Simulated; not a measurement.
# CH10O2Si3: molecular dynamics

Aim: follow the molecule's vibrations and see whether its bonds hold. The start is relaxed first. Runs: 100 steps of 0.25 fs under a Nosé-Hoover thermostat at 100 K; 100 steps of 1 fs at constant energy, with velocities drawn for 300 K; 100 steps of 0.5 fs at constant energy, with velocities drawn for 500 K. SMILES of the start: C[SiH](O[SiH3])O[SiH3].

Method: RKS BHLYP/6-31G.

### 1 The starting structure

Bond lengths (14 of 15 bonds, heavy atoms first): Si1–O3 1.680 Å, O3–Si4 1.680 Å, Si1–C8 1.869 Å, Si1–O12 1.679 Å, O12–Si13 1.680 Å, Si1–H2 1.460 Å, Si4–H5 1.460 Å, Si4–H6 1.460 Å, Si4–H7 1.460 Å, C8–H9 1.110 Å, C8–H10 1.110 Å, C8–H11 1.110 Å, Si13–H14 1.460 Å, Si13–H15 1.460 Å. Angles (14 of 26 angles, heavy atoms first): O3–Si1–C8 109.5°, O3–Si1–O12 109.5°, C8–Si1–O12 109.5°, Si1–O3–Si4 125.0°, Si1–O12–Si13 125.0°, H2–Si1–O3 109.4°, H2–Si1–C8 109.5°, H2–Si1–O12 109.5°, O3–Si4–H5 109.5°, O3–Si4–H6 109.5°, O3–Si4–H7 109.5°, Si1–C8–H9 109.5°, Si1–C8–H10 109.5°, Si1–C8–H11 109.5°.

Coordinates:

```xyz
16

Si    0.0000    0.0000    0.0000
H     0.0000    0.0000    1.4600
O     1.5842    0.0000   -0.5594
Si    2.4906   -1.3762   -0.8866
H     1.6598   -2.3521   -1.5857
H     3.6318   -1.0202   -1.7249
H     2.9691   -1.9538    0.3660
C    -0.8808    1.5259   -0.6227
H    -1.9334    1.2723   -0.8671
H    -0.8624    2.3106    0.1622
H    -0.3704    1.9025   -1.5336
O    -0.7913   -1.3709   -0.5594
Si   -1.6730   -2.4329    0.3983
H    -1.2634   -2.2870    1.7920
H    -3.0964   -2.1323    0.2761
H    -1.4264   -3.8036   -0.0398
```

### 2 Relaxing the start

File input.yaml:

```yaml
crystal:
  periodic: [false, false, false]
  atoms:
    - { symbol: Si, position_ang: [0.0, 0.0, 0.0] }
    - { symbol: H, position_ang: [0.0, 0.0, 1.46] }
    - { symbol: O, position_ang: [1.5842, 0.0, -0.5594] }
    - { symbol: Si, position_ang: [2.4906, -1.3762, -0.8866] }
    - { symbol: H, position_ang: [1.6598, -2.3521, -1.5857] }
    - { symbol: H, position_ang: [3.6318, -1.0202, -1.7249] }
    - { symbol: H, position_ang: [2.9691, -1.9538, 0.366] }
    - { symbol: C, position_ang: [-0.8808, 1.5259, -0.6227] }
    - { symbol: H, position_ang: [-1.9334, 1.2723, -0.8671] }
    - { symbol: H, position_ang: [-0.8624, 2.3106, 0.1622] }
    - { symbol: H, position_ang: [-0.3704, 1.9025, -1.5336] }
    - { symbol: O, position_ang: [-0.7913, -1.3709, -0.5594] }
    - { symbol: Si, position_ang: [-1.673, -2.4329, 0.3983] }
    - { symbol: H, position_ang: [-1.2634, -2.287, 1.792] }
    - { symbol: H, position_ang: [-3.0964, -2.1323, 0.2761] }
    - { symbol: H, position_ang: [-1.4264, -3.8036, -0.0398] }
basis:
  gaussian: { orbitals: "6-31G" }
hamiltonian:
  xc: { name: BHLYP }
relax:
  f_tol: 0.02
  max_steps: 40
```

On the command line:

```sh
$ dft run input.yaml --threads 1 --pin off --max-ram 2048MiB --backend cpu --events-out ev --progress --plain --runs-dir out
```

Log, shortened:

```text
Warning: RAYON_NUM_THREADS=1 ignored (pool sized by the plan → 1); use --threads N
[...]
Functional definition: BHLYP
[...]
1104 factors; integrals over basis functions are off by at most 1.6e-4 eV
[...]
mean field -28921.02335672 eV, -1062.8280049858 hartree, gradient 7.4e-5 eV, S^2 0.000000; 0 other end points of the search recorded, 0 dependent functions left out
[...]
reference -28921.02357728 eV, -1062.8280130913 hartree; 37, 37 occupied and 49, 49 virtual orbitals, 1104 factors
relax step   1: F+E_penalty+E_count = -28921.02335672 eV  Δ(F+E_penalty+E_count) = +0.000e0 eV  max|allowed force component| = 1.968e0 eV/Å  Δτ_max = 0.0000 Å  (26 SCF iters, accepted)
[...]
relax step   3: F+E_penalty+E_count = -28921.53637553 eV  Δ(F+E_penalty+E_count) = -1.348e-1 eV  max|allowed force component| = 5.812e-1 eV/Å  Δτ_max = 0.1945 Å  (30 SCF iters, accepted)
[...]
relax step   5: F+E_penalty+E_count = -28921.71180136 eV  Δ(F+E_penalty+E_count) = -6.225e-2 eV  max|allowed force component| = 4.218e-1 eV/Å  Δτ_max = 0.1956 Å  (29 SCF iters, accepted)
[...]
relax step   7: F+E_penalty+E_count = -28921.79739506 eV  Δ(F+E_penalty+E_count) = -7.084e-2 eV  max|allowed force component| = 1.914e-1 eV/Å  Δτ_max = 0.2000 Å  (30 SCF iters, accepted)
[...]
relax step   8: F+E_penalty+E_count = -28921.81263550 eV  Δ(F+E_penalty+E_count) = -1.524e-2 eV  max|allowed force component| = 8.705e-2 eV/Å  Δτ_max = 0.1773 Å  (29 SCF iters, accepted)
[...]
relax step   9: F+E_penalty+E_count = -28921.80491475 eV  Δ(F+E_penalty+E_count) = +7.721e-3 eV  max|allowed force component| = 5.114e-1 eV/Å  Δτ_max = 0.1913 Å  (30 SCF iters, rejected (line search))
[...]
```

### 3 The output, continued: start relaxed

The log, continued:

```text
1104 factors; integrals over basis functions are off by at most 1.6e-4 eV
mean field -28921.81775205 eV, -1062.8571984758 hartree, gradient 2.2e-5 eV, S^2 0.000000; 0 other end points of the search recorded, 0 dependent functions left out
the calculation of the forces begins
reference -28921.81798552 eV, -1062.8572070554 hartree; 37, 37 occupied and 49, 49 virtual orbitals, 1104 factors
relax step  10: F+E_penalty+E_count = -28921.81775205 eV  Δ(F+E_penalty+E_count) = -5.117e-3 eV  max|allowed force component| = 2.034e-2 eV/Å  Δτ_max = 0.0956 Å  (30 SCF iters, accepted)
these checks for a lower state are left out or cut short: starts, cluster_reference, orbital_swaps, neighbouring_geometries, increment
1104 factors; integrals over basis functions are off by at most 1.6e-4 eV
mean field -28921.81838790 eV, -1062.8572218429 hartree, gradient 2.2e-5 eV, S^2 0.000000; 0 other end points of the search recorded, 0 dependent functions left out
the calculation of the forces begins
reference -28921.81862180 eV, -1062.8572304383 hartree; 37, 37 occupied and 49, 49 virtual orbitals, 1104 factors
relax step  11: F+E_penalty+E_count = -28921.81838790 eV  Δ(F+E_penalty+E_count) = -6.359e-4 eV  max|allowed force component| = 1.680e-1 eV/Å  Δτ_max = 0.0975 Å  (30 SCF iters, accepted)
these checks for a lower state are left out or cut short: starts, cluster_reference, orbital_swaps, neighbouring_geometries, increment
1104 factors; integrals over basis functions are off by at most 1.6e-4 eV
mean field -28921.81151914 eV, -1062.8569694204 hartree, gradient 2.1e-5 eV, S^2 0.000000; 0 other end points of the search recorded, 0 dependent functions left out
the calculation of the forces begins
reference -28921.81175275 eV, -1062.8569780054 hartree; 37, 37 occupied and 49, 49 virtual orbitals, 1104 factors
relax step  12: F+E_penalty+E_count = -28921.81151914 eV  Δ(F+E_penalty+E_count) = +6.869e-3 eV  max|allowed force component| = 2.930e-1 eV/Å  Δτ_max = 0.0538 Å  (31 SCF iters, rejected (line search))
these checks for a lower state are left out or cut short: starts, cluster_reference, orbital_swaps, neighbouring_geometries, increment
1104 factors; integrals over basis functions are off by at most 1.6e-4 eV
mean field evaluation 96: about -28921.8197 eV, gradient 5.8e-1 eV
mean field -28921.82053535 eV, -1062.8573007602 hartree, gradient 2.1e-5 eV, S^2 0.000000; 0 other end points of the search recorded, 0 dependent functions left out
the calculation of the forces begins
reference -28921.82076921 eV, -1062.8573093544 hartree; 37, 37 occupied and 49, 49 virtual orbitals, 1104 factors
relax step  13: F+E_penalty+E_count = -28921.82053535 eV  Δ(F+E_penalty+E_count) = -2.147e-3 eV  max|allowed force component| = 4.188e-3 eV/Å  Δτ_max = 0.0266 Å  (31 SCF iters, accepted)
these checks for a lower state are left out or cut short: starts, cluster_reference, orbital_swaps, neighbouring_geometries, increment
1104 factors; integrals over basis functions are off by at most 1.6e-4 eV
mean field -28921.82063934 eV, -1062.8573045816 hartree, gradient 1.4e-5 eV, S^2 0.000000; 0 other end points of the search recorded, 0 dependent functions left out
the calculation of the forces begins
reference -28921.82087321 eV, -1062.8573131760 hartree; 37, 37 occupied and 49, 49 virtual orbitals, 1104 factors
relax step  14: F+E_penalty+E_count = -28921.82063934 eV  Δ(F+E_penalty+E_count) = -1.040e-4 eV  max|allowed force component| = 9.530e-3 eV/Å  Δτ_max = 0.0155 Å  (23 SCF iters, accepted)
these checks for a lower state are left out or cut short: starts, cluster_reference, orbital_swaps, neighbouring_geometries, increment
1104 factors; integrals over basis functions are off by at most 1.6e-4 eV
mean field -28921.82069868 eV, -1062.8573067624 hartree, gradient 2.1e-5 eV, S^2 0.000000; 0 other end points of the search recorded, 0 dependent functions left out
the calculation of the forces begins
reference -28921.82093256 eV, -1062.8573153573 hartree; 37, 37 occupied and 49, 49 virtual orbitals, 1104 factors
relax step  15: F+E_penalty+E_count = -28921.82069868 eV  Δ(F+E_penalty+E_count) = -5.934e-5 eV  max|allowed force component| = 1.645e-2 eV/Å  Δτ_max = 0.0244 Å  (31 SCF iters, accepted)
1104 factors; integrals over basis functions are off by at most 1.6e-4 eV
mean field evaluation 128: about -28921.8207 eV, gradient 5.4e-4 eV
mean field -28921.82069868 eV, -1062.8573067624 hartree, gradient 2.1e-5 eV, S^2 0.000000; 1 other end points of the search recorded, 0 dependent functions left out
the calculation of the forces begins
reference -28921.82093256 eV, -1062.8573153573 hartree; 37, 37 occupied and 49, 49 virtual orbitals, 1104 factors
Total energy: -28921.82093256 eV, -1062.8573153573 hartree
Atom 0 at    -0.038261     0.063650     0.324714 Å, force    -0.008806     0.000163    -0.016450 eV/Å
Atom 1 at     0.267807     0.513444     1.710989 Å, force    -0.000763     0.002290    -0.001073 eV/Å
Atom 2 at     1.384117    -0.483456    -0.355328 Å, force     0.004032    -0.003869     0.003876 eV/Å
Atom 3 at     2.737449    -1.244252    -0.986431 Å, force    -0.003799    -0.003652    -0.004712 eV/Å
Atom 4 at     2.328638    -2.297200    -1.961451 Å, force    -0.000846     0.000550    -0.001421 eV/Å
Atom 5 at     3.590733    -0.240327    -1.684360 Å, force     0.000783    -0.000583     0.003491 eV/Å
Atom 6 at     3.527302    -1.882089     0.107376 Å, force     0.002107     0.004531     0.001703 eV/Å
Atom 7 at    -0.746555     1.431722    -0.751169 Å, force    -0.001916     0.013998     0.002647 eV/Å
Atom 8 at    -1.672498     1.812938    -0.329426 Å, force     0.007956    -0.003636    -0.002622 eV/Å
Atom 9 at    -0.041343     2.253483    -0.840309 Å, force    -0.006556    -0.004851    -0.000253 eV/Å
Atom 10 at    -0.956819     1.053365    -1.747914 Å, force     0.004413    -0.000682     0.010563 eV/Å
Atom 11 at    -1.148169    -1.178179     0.429926 Å, force     0.002864    -0.005639     0.004140 eV/Å
Atom 12 at    -2.084457    -2.565189     0.519012 Å, force     0.003652    -0.002443     0.005473 eV/Å
Atom 13 at    -2.110146    -3.076073     1.920827 Å, force    -0.002525     0.004434     0.000368 eV/Å
Atom 14 at    -3.478025    -2.255469     0.088195 Å, force     0.003001    -0.001230    -0.001566 eV/Å
Atom 15 at    -1.521771    -3.624068    -0.369252 Å, force    -0.003595     0.000619    -0.004164 eV/Å
Dipole moment:    -0.019074    -0.033496    -0.088698 e Å
```

It took 2 min on 1 thread of Arm Neoverse V1, shared host; peak memory 0.22 GiB.

Step by step:

| step | energy from step 1 (eV) | largest force component (eV/Å) |
| --- | --- | --- |
| 1 | 0.0000 | 1.9685 |
| 2 | -0.3782 | 0.5509 |
| 3 | -0.5130 | 0.5812 |
| 4 | -0.6262 | 0.3298 |
| 5 | -0.6884 | 0.4218 |
| 6 | -0.7032 | 0.8074 |
| 7 | -0.7740 | 0.1914 |
| 8 | -0.7893 | 0.0870 |
| 9x | -0.7816 | 0.5114 |
| 10 | -0.7944 | 0.0203 |
| 11 | -0.7950 | 0.1680 |
| 12x | -0.7882 | 0.2930 |
| 13 | -0.7972 | 0.0042 |
| 14 | -0.7973 | 0.0095 |
| 15 | -0.7973 | 0.0164 |

Step 1 is the start. 2 steps were tried and not accepted (9, 12; marked x where the table lists them).

After: Bond lengths (14 of 15 bonds, heavy atoms first): Si1–O3 1.669 Å, O3–Si4 1.676 Å, Si1–C8 1.879 Å, Si1–O12 1.669 Å, O12–Si13 1.676 Å, Si1–H2 1.489 Å, Si4–H5 1.492 Å, Si4–H6 1.491 Å, Si4–H7 1.492 Å, C8–H9 1.087 Å, C8–H10 1.087 Å, C8–H11 1.087 Å, Si13–H14 1.492 Å, Si13–H15 1.491 Å. Angles (14 of 26 angles, heavy atoms first): O3–Si1–C8 109.1°, O3–Si1–O12 110.4°, C8–Si1–O12 109.1°, Si1–O3–Si4 172.1°, Si1–O12–Si13 172.2°, H2–Si1–O3 107.6°, H2–Si1–C8 113.0°, H2–Si1–O12 107.6°, O3–Si4–H5 110.2°, O3–Si4–H6 109.4°, O3–Si4–H7 110.2°, Si1–C8–H9 110.8°, Si1–C8–H10 110.7°, Si1–C8–H11 110.2°.

### 4 Run 1

100 steps of 0.25 fs under a Nosé-Hoover thermostat at 100 K, from the relaxed start.

File input.yaml:

```yaml
crystal:
  periodic: [false, false, false]
  atoms:
    - { symbol: Si, position_ang: [-0.038261, 0.06365, 0.324714] }
    - { symbol: H, position_ang: [0.267807, 0.513444, 1.710989] }
    - { symbol: O, position_ang: [1.384117, -0.483456, -0.355328] }
    - { symbol: Si, position_ang: [2.737449, -1.244252, -0.986431] }
    - { symbol: H, position_ang: [2.328638, -2.2972, -1.961451] }
    - { symbol: H, position_ang: [3.590733, -0.240327, -1.68436] }
    - { symbol: H, position_ang: [3.527302, -1.882089, 0.107376] }
    - { symbol: C, position_ang: [-0.746555, 1.431722, -0.751169] }
    - { symbol: H, position_ang: [-1.672498, 1.812938, -0.329426] }
    - { symbol: H, position_ang: [-0.041343, 2.253483, -0.840309] }
    - { symbol: H, position_ang: [-0.956819, 1.053365, -1.747914] }
    - { symbol: O, position_ang: [-1.148169, -1.178179, 0.429926] }
    - { symbol: Si, position_ang: [-2.084457, -2.565189, 0.519012] }
    - { symbol: H, position_ang: [-2.110146, -3.076073, 1.920827] }
    - { symbol: H, position_ang: [-3.478025, -2.255469, 0.088195] }
    - { symbol: H, position_ang: [-1.521771, -3.624068, -0.369252] }
basis:
  gaussian: { orbitals: "6-31G" }
hamiltonian:
  xc: { name: BHLYP }
md:
  timestep: 0.25
  n_steps: 100
  ensemble: nvt_nose_hoover
  temperature: 100.0
  initial_velocities: maxwell_boltzmann
  seed: 488994
```

On the command line:

```sh
$ dft run input.yaml --threads 1 --pin off --max-ram 2048MiB --backend cpu --events-out ev --progress --plain --runs-dir out
```

Log, shortened:

```text
Warning: RAYON_NUM_THREADS=1 ignored (pool sized by the plan → 1); use --threads N
[...]
Functional definition: BHLYP
[...]
1101 factors; integrals over basis functions are off by at most 1.6e-4 eV
[...]
mean field -28921.82071015 eV, -1062.8573071839 hartree, gradient 3.0e-5 eV, S^2 0.000000; 0 other end points of the search recorded, 0 dependent functions left out
[...]
md step    36: t =     9.00 fs  T =    46.0 K  F+E_penalty+E_count = -28921.72273963 eV  E_kin = 0.083274 eV  conserved = -28921.63966213 eV  (23 SCF iters)
[...]
md step    47: t =    11.75 fs  T =    42.9 K  F+E_penalty+E_count = -28921.71694720 eV  E_kin = 0.077674 eV  conserved = -28921.63963967 eV  (24 SCF iters)
md step    48: t =    12.00 fs  T =    43.5 K  F+E_penalty+E_count = -28921.71797923 eV  E_kin = 0.078725 eV  conserved = -28921.63963933 eV  (24 SCF iters)
```

### 5 The output, continued: dynamics from the start

Output, continued, shortened:

```text
md step    49: t =    12.25 fs  T =    44.3 K  F+E_penalty+E_count = -28921.71940628 eV  E_kin = 0.080171 eV  conserved = -28921.63964029 eV  (24 SCF iters)
[...]
md step    62: t =    15.50 fs  T =    55.6 K  F+E_penalty+E_count = -28921.73952732 eV  E_kin = 0.100586 eV  conserved = -28921.63970427 eV  (24 SCF iters)
[...]
Atom 12 at    -2.088215    -2.571931     0.517803 Å, force     0.399518     0.280260    -0.087665 eV/Å
Atom 13 at    -2.127201    -3.059161     1.914970 Å, force     0.090932    -0.229221     0.147507 eV/Å
Atom 14 at    -3.441534    -2.118204     0.178191 Å, force    -0.486098     0.055135    -0.193672 eV/Å
Atom 15 at    -1.661449    -3.636937    -0.443526 Å, force    -0.010596     0.024923     0.155656 eV/Å
Dipole moment:    -0.100656    -0.004743    -0.132430 e Å
```

It took 12 min on 1 thread of Arm Neoverse V1, shared host; peak memory 0.22 GiB.

### 6 The trajectory

The trajectory, every 4 steps (energies from step 0):

| time (fs) | T (K) | potential energy change (meV/atom) | conserved energy change (meV/atom) |
| --- | --- | --- | --- |
| 0.0 | 100 | 0.0 | 0.00 |
| 1.0 | 95 | 0.6 | 0.00 |
| 2.0 | 82 | 2.1 | 0.01 |
| 3.0 | 68 | 3.6 | 0.01 |
| 4.0 | 59 | 4.6 | 0.01 |
| 5.0 | 55 | 5.1 | 0.01 |
| 6.0 | 53 | 5.3 | 0.01 |
| 7.0 | 51 | 5.5 | 0.00 |
| 8.0 | 49 | 5.8 | 0.01 |
| 9.0 | 46 | 6.1 | 0.01 |
| 10.0 | 44 | 6.4 | 0.01 |
| 11.0 | 42 | 6.5 | 0.01 |
| 12.0 | 44 | 6.4 | 0.01 |
| 13.0 | 48 | 5.9 | 0.01 |
| 14.0 | 54 | 5.3 | 0.00 |
| 15.0 | 56 | 5.0 | 0.00 |
| 16.0 | 53 | 5.3 | 0.00 |
| 17.0 | 47 | 6.0 | 0.01 |
| 18.0 | 43 | 6.5 | 0.01 |
| 19.0 | 46 | 6.2 | 0.01 |
| 20.0 | 55 | 5.2 | 0.01 |
| 21.0 | 65 | 4.1 | 0.00 |
| 22.0 | 69 | 3.6 | 0.00 |
| 23.0 | 67 | 3.9 | 0.00 |
| 24.0 | 60 | 4.7 | 0.00 |
| 25.0 | 51 | 5.7 | 0.01 |

time (fs), T (K) and a bar:
```
      0.0        100 ##############################
      1.0         95 ###########################
      2.2         78 ###################
      3.2         66 ############
      4.2         58 ########
      5.5         54 ######
      6.5         52 #####
      7.5         50 ####
      8.8         47 ##
      9.8         44 #
     10.8         43 
     12.0         44 
     13.0         48 ###
     14.2         55 ######
     15.2         56 #######
     16.2         52 #####
     17.5         45 #
     18.5         44 #
     19.5         50 ####
     20.8         62 ##########
     21.8         69 ##############
     22.8         68 #############
     24.0         60 #########
     25.0         51 ####
```

(Continued in part 2 of 3.)
